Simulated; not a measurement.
# MgSi3N: one candidate of a structure search, part 3 of 4

Aim: relax a trial structure of MgSi3N and see where it ends.

DFT PBE, scalar-relativistic, plane waves, PAW. The steps go on from the part before.

## 7. Changed: xc pbesol, occupations.method fermi_dirac, occupations.width 0.2

Input file input.yaml:

```yaml
crystal:
  lattice:
    - [4.79346407, 0.0, 0.0]
    - [0.0, 4.79346407, 0.0]
    - [0.0, 0.0, 4.79346407]
  atoms:
    - { symbol: Mg, position: [0.5, 0.5, 0.5] }
    - { symbol: Si, position: [0.0, 0.5, 0.5] }
    - { symbol: Si, position: [0.5, 0.5, 0.0] }
    - { symbol: Si, position: [0.5, 0.0, 0.5] }
    - { symbol: "N", position: [0.0, 0.0, 0.0], spin: 2.48 }
basis:
  ecutwfc: 420
kpoints:
  mp_grid: { grid: [8, 8, 8] }
hamiltonian:
  xc: pbesol
scf:
  occupations: { method: fermi_dirac, width: 0.2 }
output:
  forces: true
  eigenvalues: true
  stress: true
magnetization:
  spin_polarized: true
relax:
  adjacent_minimum: "off"
  f_tol: 0.01
  max_steps: 80
  cell: { stress_tol: 0.05 }
```

Launch:

```console
$ dft run input.yaml --threads 1 --pin off --max-ram 2560MiB --backend cpu --events-out ev --progress --plain --runs-dir out
```

Log:

```text
Warning: RAYON_NUM_THREADS=1 ignored (pool sized by the plan → 1); use --threads N
The last accepted step is kept in <dir> (removed where the run ends without a failure and the disk answers)
band count auto-derived: 21 (N_el = 27.0; filled up to band 14; 20 by the electrons, moments and atoms)
Engine: dft, x86_64-unknown-linux-gnu
Pseudopotentials: kind: paw
Pseudopotential: Mg, paw, valence charge 10, recommended cutoff 420 eV (normal), Mg.paw
Pseudopotential: Si, paw, valence charge 4, recommended cutoff 420 eV (normal), Si.paw
Pseudopotential: N, paw, valence charge 5, recommended cutoff 420 eV (normal), N.paw
Functional definition: PBEsol
  exchange = pbesol_x
  correlation = pbesol_c
Crystal: 5 atoms, lattice volume = 110.141 Å³
Basis set: ecut = 420 eV, 2109 PW (Γ), exchange–correlation on 72×72×72 points (8 copies of the dense FFT grid, shifted against one another)
Bands: 21, of which v1, the nominal top of the filled ones, is band 14 counted from 1 (13 counted from 0)
Symmetry: 48 space group operations
Space group: Pm-3m (ITA 221), of the structure as read, at distance tolerance 4.8e-5 Å
Magnetic group: BNS 221.92 (UNI 1594), of the structure as read, at distance tolerance 4.8e-5 Å
k-points: 35 of 512
Non-local potential: Mg, projectors of the file, l = 0: 3, l = 1: 2, l = 2: 1
Non-local potential: Si, projectors of the file, l = 0: 2, l = 1: 2, l = 2: 2
Non-local potential: N, projectors of the file, l = 0: 2, l = 1: 2, l = 2: 1
PAW form: soft (Blöchl's): semilocal exchange-correlation on the pseudo side does not see the compensation charge
PAW frozen core: Mg, regenerated for the run's functional, and the local potential with it (the file was generated under x = pbe(κ = 0.804, μ = 0.2195149727645171), c = pbe(β = 0.06672455060314922))
PAW frozen core: Si, regenerated for the run's functional, and the local potential with it (the file was generated under x = pbe(κ = 0.804, μ = 0.2195149727645171), c = pbe(β = 0.06672455060314922))
PAW frozen core: N, regenerated for the run's functional, and the local potential with it (the file was generated under x = pbe(κ = 0.804, μ = 0.2195149727645171), c = pbe(β = 0.06672455060314922))
PAW one-centre angular grid: Mg, 110 points (default); XC on 64 Gauss nodes
PAW one-centre angular grid: Si, 110 points (default); XC on 64 Gauss nodes
PAW one-centre angular grid: N, 110 points (default); XC on 64 Gauss nodes
Starting moments: Σ|m| = 2.48 μB on 1 of 5 sites
Initial wavefunctions: pseudopotential atomic-orbital guess
Functional: x = pbesol(κ = 0.804, μ = 0.12345679012345678), c = pbesol(β = 0.046)
SCF iter   1: F=—  HF=-4148.592960 eV  |F-HF|=—  |Δ(HF+E_count)|=         —  Δρ=8.81e-2 (↑8.81e-2 ↓3.03e-2)  dr2=3.36e1  dr2_m=1.11e0  M=1.094 μB ∫|m|=1.445 μB  β_m=0.30  ethr=3.10e-3  ⟨swp⟩=6.7  Hψ=8347  notcnv=0
preconditioner: auto → Kerker (q_TF=auto, 2.158 Å⁻¹)  [metal: Δε(μ)=0.021 eV  Ē_g=7.123 eV  σ=0.200 eV  W_gap=0.03  n_scr=18 (ndim 8)  ℏωp=15.4 eV  f_vac=0.000  D(μ)=2.92/eV (n_scr^D=18)]
spin=Collinear: Kerker preconditioning applied to the charge; magnetization (m = ρ↑ − ρ↓) channel mixes plain (no charge-response kernel on spin).
SCF iter   2: F=—  HF=-4145.079551 eV  |F-HF|=—  |Δ(HF+E_count)|=    3.51e0  Δρ=1.94e-2 (↑1.94e-2 ↓1.46e-2)  dr2=2.68e0  dr2_m=2.86e-2  M=1.830 μB ∫|m|=2.356 μB  β_m=1.00  ethr=3.10e-3  ⟨swp⟩=3.0  Hψ=3449  notcnv=0
SCF iter   3: F=—  HF=-4144.678237 eV  |F-HF|=—  |Δ(HF+E_count)|=   4.01e-1  Δρ=1.26e-2 (↑1.26e-2 ↓1.07e-2)  dr2=1.51e0  dr2_m=5.07e-3  M=1.759 μB ∫|m|=2.437 μB  β_m=1.00  ethr=3.10e-3  ⟨swp⟩=2.0  Hψ=2198  notcnv=0
SCF iter   4: F=—  HF=-4144.169421 eV  |F-HF|=—  |Δ(HF+E_count)|=   5.09e-1  Δρ=5.16e-3 (↑5.16e-3 ↓3.58e-3)  dr2=9.02e-2  dr2_m=2.08e-3  M=1.730 μB ∫|m|=2.419 μB  β_m=0.30  ethr=3.10e-3  ⟨swp⟩=3.2  Hψ=2962  notcnv=0
SCF iter   5: F=—  HF=-4144.164570 eV  |F-HF|=—  |Δ(HF+E_count)|=   4.85e-3  Δρ=2.80e-3 (↑2.61e-3 ↓2.80e-3)  dr2=2.10e-2  dr2_m=1.13e-3  M=1.715 μB ∫|m|=2.387 μB  β_m=0.30  ethr=3.34e-4  ⟨swp⟩=1.1  Hψ=1930  notcnv=0
SCF iter   6: F=—  HF=-4144.169540 eV  |F-HF|=—  |Δ(HF+E_count)|=   4.97e-3  Δρ=1.37e-3 (↑1.33e-3 ↓1.37e-3)  dr2=2.00e-3  dr2_m=9.48e-4  M=1.709 μB ∫|m|=2.377 μB  β_m=0.30  ethr=7.76e-5  ⟨swp⟩=2.3  Hψ=2274  notcnv=0
SCF iter   7: F=—  HF=-4144.169259 eV  |F-HF|=—  |Δ(HF+E_count)|=   2.81e-4  Δρ=8.82e-4 (↑8.00e-4 ↓8.82e-4)  dr2=3.62e-4  dr2_m=5.61e-4  M=1.706 μB ∫|m|=2.375 μB  β_m=0.30  ethr=7.42e-6  ⟨swp⟩=2.8  Hψ=2394  notcnv=0
SCF iter   8: F=—  HF=-4144.169812 eV  |F-HF|=—  |Δ(HF+E_count)|=   5.53e-4  Δρ=6.57e-4 (↑6.57e-4 ↓6.57e-4)  dr2=7.68e-5  dr2_m=4.20e-4  M=1.702 μB ∫|m|=2.371 μB  β_m=0.30  ethr=1.34e-6  ⟨swp⟩=2.1  Hψ=2329  notcnv=0
SCF iter   9: F=—  HF=-4144.170334 eV  |F-HF|=—  |Δ(HF+E_count)|=   5.21e-4  Δρ=6.22e-4 (↑5.42e-4 ↓6.22e-4)  dr2=5.06e-5  dr2_m=3.40e-4  M=1.697 μB ∫|m|=2.366 μB  β_m=0.30  ethr=2.84e-7  ⟨swp⟩=2.1  Hψ=2150  notcnv=0
Mixer restart at iter 9: flushing history
spin-set hold released at iteration 9 (site moments contracting): the magnetisation degrees of freedom join the quasi-Newton model from the next iteration; the mixer history was flushed
SCF iter  10: F=—  HF=-4144.170618 eV  |F-HF|=—  |Δ(HF+E_count)|=   2.84e-4  Δρ=5.14e-4 (↑4.83e-4 ↓5.14e-4)  dr2=3.18e-5  dr2_m=2.49e-4  M=1.694 μB ∫|m|=2.364 μB  β_m=0.65  ethr=1.87e-7  ⟨swp⟩=2.0  Hψ=1840  notcnv=0
SCF iter  11: F=—  HF=-4144.171036 eV  |F-HF|=—  |Δ(HF+E_count)|=   4.18e-4  Δρ=2.55e-4 (↑1.53e-4 ↓2.55e-4)  dr2=7.69e-5  dr2_m=3.96e-5  M=1.680 μB ∫|m|=2.352 μB  β_m=0.82  ethr=1.18e-7  ⟨swp⟩=2.0  Hψ=2334  notcnv=0
SCF iter  12: F=—  HF=-4144.171057 eV  |F-HF|=—  |Δ(HF+E_count)|=   2.10e-5  Δρ=2.20e-4 (↑2.20e-4 ↓5.12e-5)  dr2=3.66e-5  dr2_m=1.65e-5  M=1.676 μB ∫|m|=2.351 μB  β_m=0.91  ethr=1.18e-7  ⟨swp⟩=1.5  Hψ=1849  notcnv=0
SCF iter  13: F=—  HF=-4144.171073 eV  |F-HF|=—  |Δ(HF+E_count)|=   1.54e-5  Δρ=3.13e-5 (↑2.07e-5 ↓3.13e-5)  dr2=3.36e-6  dr2_m=4.86e-7  M=1.668 μB ∫|m|=2.345 μB  β_m=0.96  ethr=1.18e-7  ⟨swp⟩=2.2  Hψ=2160  notcnv=0
SCF iter  14: F=—  HF=-4144.171073 eV  |F-HF|=—  |Δ(HF+E_count)|=   4.84e-7  Δρ=8.69e-6 (↑6.06e-6 ↓8.69e-6)  dr2=6.37e-7  dr2_m=6.97e-9  M=1.667 μB ∫|m|=2.344 μB  β_m=0.98  ethr=1.24e-8  ⟨swp⟩=2.3  Hψ=1946  notcnv=0
SCF iter  15: F=-4144.171073 eV  HF=-4144.171073 eV  |F-HF|=1.61e-8  |Δ(HF+E_count)|=   1.16e-8  Δρ=1.75e-6 (↑1.75e-6 ↓1.50e-6)  dr2=1.75e-8  dr2_m=8.67e-11  M=1.667 μB ∫|m|=2.344 μB  ethr=3.70e-10  ⟨swp⟩=3.2  Hψ=4967  notcnv=0
SCF 1 converged in 15 iterations: F = -4144.171073 eV  dr2 = 1.75e-8
relax step   1: F+E_penalty+E_count = -4144.17107306 eV  Δ(F+E_penalty+E_count) = +0.000e0 eV  max|allowed force component| = 1.337e-28 eV/Å  Δτ_max = 0.0000 Å  P = +0.892 GPa  Ω = 110.141 Å³  (15 SCF iters, dr2 threshold 1.00e-7 eV, accepted)
Crystal: 5 atoms, lattice volume = 111.599 Å³
Initial density: handed on by an earlier stage of this run
Starting moments: Σ|m| = 2.48 μB on 1 of 5 sites; this step starts from the density that it was given
Initial wavefunctions: those handed on with the density
iter 1 solved again at ethr=2.71e-5 eV; its pass at ethr=3.10e-3 eV (dr2=7.33e-3 eV) is discarded
SCF iter   1: F=—  HF=-4144.176945 eV  |F-HF|=—  |Δ(HF+E_count)|=         —  Δρ=1.01e-3 (↑1.01e-3 ↓5.92e-4)  dr2=7.77e-3  dr2_m=6.11e-5  M=1.672 μB ∫|m|=2.349 μB  β_m=0.30  ethr=2.71e-5  ⟨swp⟩=1.0  Hψ=6995  notcnv=0
preconditioner: auto → Kerker (q_TF=auto, 2.154 Å⁻¹)  [metal: Δε(μ)=0.089 eV  Ē_g=6.927 eV  σ=0.200 eV  W_gap=0.11  n_scr=18 (ndim 8)  ℏωp=15.3 eV  f_vac=0.000  D(μ)=3.49/eV (n_scr^D=26)]
spin=Collinear: Kerker preconditioning applied to the charge; magnetization (m = ρ↑ − ρ↓) channel mixes plain (no charge-response kernel on spin).
SCF iter   2: F=—  HF=-4144.176184 eV  |F-HF|=—  |Δ(HF+E_count)|=   7.61e-4  Δρ=4.64e-4 (↑3.37e-4 ↓4.64e-4)  dr2=7.66e-4  dr2_m=9.30e-5  M=1.681 μB ∫|m|=2.363 μB  β_m=0.31  ethr=2.71e-5  ⟨swp⟩=1.0  Hψ=1470  notcnv=0
SCF iter   3: F=—  HF=-4144.176123 eV  |F-HF|=—  |Δ(HF+E_count)|=   6.12e-5  Δρ=3.65e-4 (↑3.06e-4 ↓3.65e-4)  dr2=4.45e-4  dr2_m=8.28e-5  M=1.685 μB ∫|m|=2.365 μB  β_m=0.36  ethr=2.84e-6  ⟨swp⟩=1.0  Hψ=1470  notcnv=0
SCF iter   4: F=—  HF=-4144.176117 eV  |F-HF|=—  |Δ(HF+E_count)|=   6.03e-6  Δρ=2.98e-4 (↑1.86e-4 ↓2.98e-4)  dr2=8.48e-5  dr2_m=5.47e-5  M=1.695 μB ∫|m|=2.374 μB  β_m=0.59  ethr=1.65e-6  ⟨swp⟩=1.9  Hψ=2010  notcnv=0
SCF iter   5: F=—  HF=-4144.176177 eV  |F-HF|=—  |Δ(HF+E_count)|=   6.07e-5  Δρ=1.27e-4 (↑8.63e-5 ↓1.27e-4)  dr2=1.28e-5  dr2_m=1.09e-5  M=1.705 μB ∫|m|=2.382 μB  β_m=0.75  ethr=3.14e-7  ⟨swp⟩=2.1  Hψ=2124  notcnv=0
SCF iter   6: F=—  HF=-4144.176191 eV  |F-HF|=—  |Δ(HF+E_count)|=   1.31e-5  Δρ=2.35e-5 (↑2.12e-5 ↓2.35e-5)  dr2=3.01e-6  dr2_m=1.14e-7  M=1.711 μB ∫|m|=2.386 μB  β_m=0.88  ethr=4.75e-8  ⟨swp⟩=2.0  Hψ=2272  notcnv=0
SCF iter   7: F=—  HF=-4144.176191 eV  |F-HF|=—  |Δ(HF+E_count)|=   3.51e-7  Δρ=7.79e-6 (↑6.15e-6 ↓7.79e-6)  dr2=5.36e-7  dr2_m=6.16e-9  M=1.712 μB ∫|m|=2.387 μB  β_m=0.94  ethr=1.12e-8  ⟨swp⟩=1.2  Hψ=1493  notcnv=0
SCF iter   8: F=-4144.176191 eV  HF=-4144.176191 eV  |F-HF|=4.17e-10  |Δ(HF+E_count)|=   4.51e-9  Δρ=9.40e-7 (↑9.40e-7 ↓9.36e-7)  dr2=4.50e-9  dr2_m=6.81e-11  M=1.712 μB ∫|m|=2.387 μB  ethr=1.85e-9  ⟨swp⟩=4.1  Hψ=4370  notcnv=0
SCF 2 converged in 8 iterations: F = -4144.176191 eV  dr2 = 4.50e-9
relax step   2: F+E_penalty+E_count = -4144.17619092 eV  Δ(F+E_penalty+E_count) = -5.118e-3 eV  max|allowed force component| = 2.426e-30 eV/Å  Δτ_max = 0.0000 Å  P = +0.434 GPa  Ω = 111.599 Å³  energy of the carried Pulay correction = -8.958e-4 eV  (8 SCF iters, dr2 threshold 5.00e-7 eV, accepted)
Crystal: 5 atoms, lattice volume = 113.016 Å³
Basis set: ecut = 420 eV, 2205 PW (Γ), exchange–correlation on 72×72×72 points (8 copies of the dense FFT grid, shifted against one another)
iter 1 solved again at ethr=2.34e-5 eV; its pass at ethr=3.10e-3 eV (dr2=6.32e-3 eV) is discarded
SCF iter   1: F=—  HF=-4144.177979 eV  |F-HF|=—  |Δ(HF+E_count)|=         —  Δρ=9.32e-4 (↑9.32e-4 ↓5.44e-4)  dr2=6.71e-3  dr2_m=5.29e-5  M=1.717 μB ∫|m|=2.392 μB  β_m=0.30  ethr=2.34e-5  ⟨swp⟩=1.0  Hψ=7018  notcnv=0
preconditioner: auto → Kerker (q_TF=auto, 2.149 Å⁻¹)  [metal: Δε(μ)=0.078 eV  Ē_g=6.895 eV  σ=0.200 eV  W_gap=0.10  n_scr=18 (ndim 8)  ℏωp=15.2 eV  f_vac=0.000  D(μ)=3.47/eV (n_scr^D=26)]
spin=Collinear: Kerker preconditioning applied to the charge; magnetization (m = ρ↑ − ρ↓) channel mixes plain (no charge-response kernel on spin).
SCF iter   2: F=—  HF=-4144.177306 eV  |F-HF|=—  |Δ(HF+E_count)|=   6.73e-4  Δρ=4.09e-4 (↑3.20e-4 ↓4.09e-4)  dr2=7.10e-4  dr2_m=7.64e-5  M=1.726 μB ∫|m|=2.403 μB  β_m=0.32  ethr=2.34e-5  ⟨swp⟩=1.0  Hψ=1470  notcnv=0
SCF iter   3: F=—  HF=-4144.177244 eV  |F-HF|=—  |Δ(HF+E_count)|=   6.19e-5  Δρ=3.31e-4 (↑2.78e-4 ↓3.31e-4)  dr2=3.97e-4  dr2_m=6.75e-5  M=1.729 μB ∫|m|=2.406 μB  β_m=0.38  ethr=2.63e-6  ⟨swp⟩=1.0  Hψ=1470  notcnv=0
SCF iter   4: F=—  HF=-4144.177227 eV  |F-HF|=—  |Δ(HF+E_count)|=   1.69e-5  Δρ=2.59e-4 (↑1.61e-4 ↓2.59e-4)  dr2=6.91e-5  dr2_m=4.14e-5  M=1.738 μB ∫|m|=2.414 μB  β_m=0.81  ethr=1.47e-6  ⟨swp⟩=1.9  Hψ=2026  notcnv=0
SCF iter   5: F=—  HF=-4144.177276 eV  |F-HF|=—  |Δ(HF+E_count)|=   4.89e-5  Δρ=6.65e-5 (↑3.11e-5 ↓6.65e-5)  dr2=1.12e-5  dr2_m=1.70e-6  M=1.749 μB ∫|m|=2.422 μB  β_m=0.83  ethr=2.56e-7  ⟨swp⟩=2.0  Hψ=2197  notcnv=0
SCF iter   6: F=—  HF=-4144.177277 eV  |F-HF|=—  |Δ(HF+E_count)|=   1.17e-6  Δρ=2.00e-5 (↑1.43e-5 ↓2.00e-5)  dr2=2.23e-6  dr2_m=8.07e-8  M=1.751 μB ∫|m|=2.423 μB  β_m=0.92  ethr=4.15e-8  ⟨swp⟩=1.8  Hψ=1891  notcnv=0
SCF iter   7: F=-4144.177277 eV  HF=-4144.177277 eV  |F-HF|=6.21e-8  |Δ(HF+E_count)|=   9.98e-8  Δρ=3.04e-6 (↑2.73e-6 ↓3.04e-6)  dr2=9.65e-8  dr2_m=3.05e-10  M=1.752 μB ∫|m|=2.424 μB  ethr=1.74e-9  ⟨swp⟩=5.2  Hψ=6116  notcnv=0
SCF 3 converged in 7 iterations: F = -4144.177277 eV  dr2 = 9.65e-8
relax step   3: F+E_penalty+E_count = -4144.17727710 eV  Δ(F+E_penalty+E_count) = -1.086e-3 eV  max|allowed force component| = 2.876e-29 eV/Å  Δτ_max = 0.0000 Å  P = +0.009 GPa  Ω = 113.016 Å³  energy of the carried Pulay correction = -1.756e-3 eV  (7 SCF iters, dr2 threshold 4.70e-7 eV, accepted)
Initial wavefunctions: pseudopotential atomic-orbital guess (no wavefunctions were taken with the density)
iter 1 solved again at ethr=5.89e-7 eV; its pass at ethr=3.10e-3 eV (dr2=1.59e-4 eV) is discarded
SCF iter   1: F=—  HF=-4144.179255 eV  |F-HF|=—  |Δ(HF+E_count)|=         —  Δρ=5.61e-5 (↑5.61e-5 ↓1.97e-5)  dr2=1.17e-6  dr2_m=5.57e-7  M=1.752 μB ∫|m|=2.424 μB  β_m=0.30  ethr=5.89e-7  ⟨swp⟩=3.0  Hψ=11749  notcnv=0
preconditioner: auto → Kerker (q_TF=auto, 2.149 Å⁻¹)  [metal: Δε(μ)=0.046 eV  Ē_g=6.902 eV  σ=0.200 eV  W_gap=0.06  n_scr=18 (ndim 8)  ℏωp=15.2 eV  f_vac=0.000  D(μ)=3.44/eV (n_scr^D=26)]
spin=Collinear: Kerker preconditioning applied to the charge; magnetization (m = ρ↑ − ρ↓) channel mixes plain (no charge-response kernel on spin).
SCF iter   2: F=—  HF=-4144.179256 eV  |F-HF|=—  |Δ(HF+E_count)|=   9.55e-7  Δρ=3.64e-5 (↑3.64e-5 ↓1.45e-5)  dr2=4.31e-7  dr2_m=2.68e-7  M=1.752 μB ∫|m|=2.424 μB  β_m=0.44  ethr=4.32e-9  ⟨swp⟩=2.0  Hψ=2095  notcnv=0
SCF iter   3: F=—  HF=-4144.179257 eV  |F-HF|=—  |Δ(HF+E_count)|=   1.77e-6  Δρ=2.08e-5 (↑2.08e-5 ↓8.04e-6)  dr2=1.38e-7  dr2_m=8.60e-8  M=1.752 μB ∫|m|=2.424 μB  β_m=0.72  ethr=1.60e-9  ⟨swp⟩=1.0  Hψ=1470  notcnv=0
SCF iter   4: F=—  HF=-4144.179258 eV  |F-HF|=—  |Δ(HF+E_count)|=   8.18e-7  Δρ=1.17e-6 (↑9.02e-7 ↓1.17e-6)  dr2=9.37e-9  dr2_m=3.18e-10  M=1.752 μB ∫|m|=2.424 μB  β_m=0.86  ethr=5.10e-10  ⟨swp⟩=2.0  Hψ=2149  notcnv=0
SCF iter   5: F=—  HF=-4144.179258 eV  |F-HF|=—  |Δ(HF+E_count)|=   1.01e-9  Δρ=3.70e-7 (↑2.81e-7 ↓3.70e-7)  dr2=8.45e-10  dr2_m=3.53e-11  M=1.752 μB ∫|m|=2.424 μB  β_m=0.88  ethr=3.47e-11  ⟨swp⟩=1.4  Hψ=1613  notcnv=0
SCF iter   6: F=-4144.179258 eV  HF=-4144.179258 eV  |F-HF|=5.46e-12  |Δ(HF+E_count)|=   8.86e-9  Δρ=7.21e-8 (↑7.21e-8 ↓6.36e-8)  dr2=1.91e-11  dr2_m=5.34e-13  M=1.752 μB ∫|m|=2.424 μB  ethr=1.00e-12  ⟨swp⟩=3.0  Hψ=5470  notcnv=0
SCF 4 converged in 6 iterations: F = -4144.179258 eV  dr2 = 1.91e-11
relax step   4: F+E_penalty+E_count = -4144.17925821 eV  Δ(F+E_penalty+E_count) = -1.981e-3 eV  max|allowed force component| = 5.019e-30 eV/Å  Δτ_max = 0.0000 Å  P = +0.036 GPa  Ω = 113.016 Å³  stress off target by 3.63e-2 GPa  SCF on the basis re-selected at this cell (its energy is not comparable with the rows above)  (6 SCF iters)
basis re-selected at this cell: Δ(F+E_penalty+E_count) = -1.981e-3 eV, ΔP = +0.027 GPa vs the last step (what re-selecting the basis moved, of the pressure what is left beyond the Pulay correction that the steps carried, after the strain that the cell walked since its last selection, with what the two solves' SCF thresholds leave and, on support functions, any second-order correction that the steps lacked; it is no measure of the basis error at this ecutwfc). This SCF's stress stands 3.63e-2 GPa from its target on what of the cell is left free (relax.cell.stress_tol is 5.00e-2 GPa) and its largest allowed force component is 5.02e-30 eV/Å (relax.f_tol is 1.00e-2 eV/Å): within both
SCF converged after 6 iterations
Magnetization: 1.7522 μB (14.3761 up, 12.6239 down)
Absolute magnetization: 2.4255 μB (∫|ρ↑−ρ↓|, with the PAW one-centre terms)
Spin contamination: 0.4771 ħ² per cell (⟨S²⟩ above its minimum at these occupations)
Per-site moments (μB) at R_I (Å): [(0.010025715400285599, 0.9971808993595862), (-0.031305772407024056, 0.9971808993595862), (-0.03130577240702385, 0.9971808993595862), (-0.03130577240702418, 0.9971808993595862), (2.0257902522051148, 1.410226752013727)]
Free energy (F): -4144.179258 eV
Harris-Foulkes:  -4144.179258 eV  (|F-HF|=5.46e-12)
Internal energy: -4143.732026 eV  (E = F + TS)
E sigma→0 (E₀):  -4143.955642 eV
Entropy (-TS):   -0.447233 eV (-89.447 meV/atom)
Fermi energy:    3.741864 eV
--- Per-component energies (eV) ---
  E_band       = -382.877197
  E_kinetic    = 301.528752
  E_local      = -2297.328369  (includes V_loc(G=0)·N_el)
  E_nonlocal   = 223.399556
  E_hartree    = 837.588645
  E_xc         = -242.823566
  E_vxc        = -240.791309  (∫ρ·V_xc dr)
  E_paw        = -1894.239646  (= ΣΔE_a)
  E_vpaw       = -44.863111  (= ΣTr[D̂ρ^β])
  E_aug_tail   = 0.000107  (compensation charges beyond the density's cutoff)
  E_ewald      = -1072.039147
  E_core_change = 0.181643  (= ΣΔE_core)
  E_smearing   = -0.447233  (= −TS)
  E_closure    = 0.000000  (closes the sum)
  Σ components = -4144.179258   (vs F -4144.179258, Δ=0.00e0)
--- Forces (eV/Å), atoms counted from 1 ---
  atom   1  Mg    -0.00000000    -0.00000000    -0.00000000
  atom   2  Si    -0.00000000    -0.00000000     0.00000000
  atom   3  Si     0.00000000    -0.00000000    -0.00000000
  atom   4  Si     0.00000000    -0.00000000    -0.00000000
  atom   5  N      0.00000000     0.00000000    -0.00000000
  max |Σ_I F_I| component: 6.46e-30 eV/Å
--- Stress (GPa, compression-positive) ---
        0.036323      -0.000000      -0.000000
       -0.000000       0.036323      -0.000000
        0.000000      -0.000000       0.036323
  P = ⅓ Tr σ = 0.0363 GPa (0.363 kbar)
--- Band table (eV; the first three rows and the last of 70) ---
  k-point 0 ↑: bands = ["-70.6911", "-37.6493", "-37.6493", "-37.6493", "-9.7445", "-5.5772", "-1.5961", "-1.5961", "0.4302", "0.4302", "0.4302", "2.2769", "2.2769", "2.2769", "5.7331", "5.7331", "5.7331", "6.6002", "7.1399", "7.1399", "7.1399"]
  k-point 1 ↑: bands = ["-70.6911", "-37.6493", "-37.6493", "-37.6493", "-9.7370", "-5.5236", "-1.9678", "-1.5748", "0.4997", "0.4997", "0.8514", "2.2038", "2.2344", "2.2344", "5.4866", "5.4866", "5.4914", "6.7186", "6.8704", "6.8704", "6.9988"]
  k-point 2 ↑: bands = ["-70.6911", "-37.6495", "-37.6493", "-37.6493", "-9.7188", "-5.3728", "-2.6291", "-1.5218", "0.7021", "0.7021", "1.5466", "2.0860", "2.0860", "2.1768", "4.9950", "4.9950", "5.0150", "6.0754", "6.5976", "6.5976", "7.6955"]
  k-point 34 ↓: bands = ["-70.6851", "-37.6422", "-37.6422", "-37.6422", "-6.5665", "-3.1740", "-3.1740", "-3.1740", "-1.6328", "0.9735", "0.9735", "0.9735", "5.7064", "5.7064", "5.7064", "6.0001", "6.0001", "7.9532", "7.9532", "7.9532", "9.3019"]
--- Relaxed structure (3 steps of the walk, 3 accepted, 1 SCFs on fresh bases) ---
  F+E_penalty+E_count = -4144.17925821 eV   max|allowed force component| = 5.019e-30 eV/Å   (the final SCF, on the basis selected at the relaxed cell)
  cell:  # Å, volume = 113.0160 Å³
    - [4.834816481743448, -3.2098832406453945e-35, -1.925929944387236e-34]
    - [-3.2098832406453945e-35, 4.834816481743448, 3.2098832406453924e-35]
    - [-3.851859888774472e-34, 3.2098832406453924e-35, 4.834816481743448]
  atoms:
    - { symbol: Mg, position: [0.5, 0.5, 0.5] }
    - { symbol: Si, position: [7.533421739024066e-37, 0.5, 0.5] }
    - { symbol: Si, position: [0.5, 0.5, 1.0463085744313395e-38] }
    - { symbol: Si, position: [0.5, -4.289865160357277e-37, 0.5] }
    - { symbol: N, position: [-4.059677271039817e-36, 1.663630635278361e-36, 1.935670864829642e-37] }
```

Run time: 43 s. Hardware: 1 thread of Intel Xeon at 2.70GHz, shared host; peak memory 0.47 GiB.

| run | ending | energy change | pressure (GPa) | gap (eV) | abs. moment (μB) | force (eV/Å) | cycles | time |
| --- | --- | --- | --- | --- | --- | --- | --- | --- |
| step 6 | converged | - | 0.0 | 0.00 | 2.77 | 0.00 | - | 72 s |
| variant | converged | not comparable | 0.0 | 0.00 | 2.43 | 0.00 | 36 | 43 s |

A change of functional puts the total energy on another scale; the absolute moment goes from 2.77 to 2.43 μB and the final volume goes from 119.50 to 113.02 Å³. The smearing changed too.

(Part 3 of 4 ends here.)
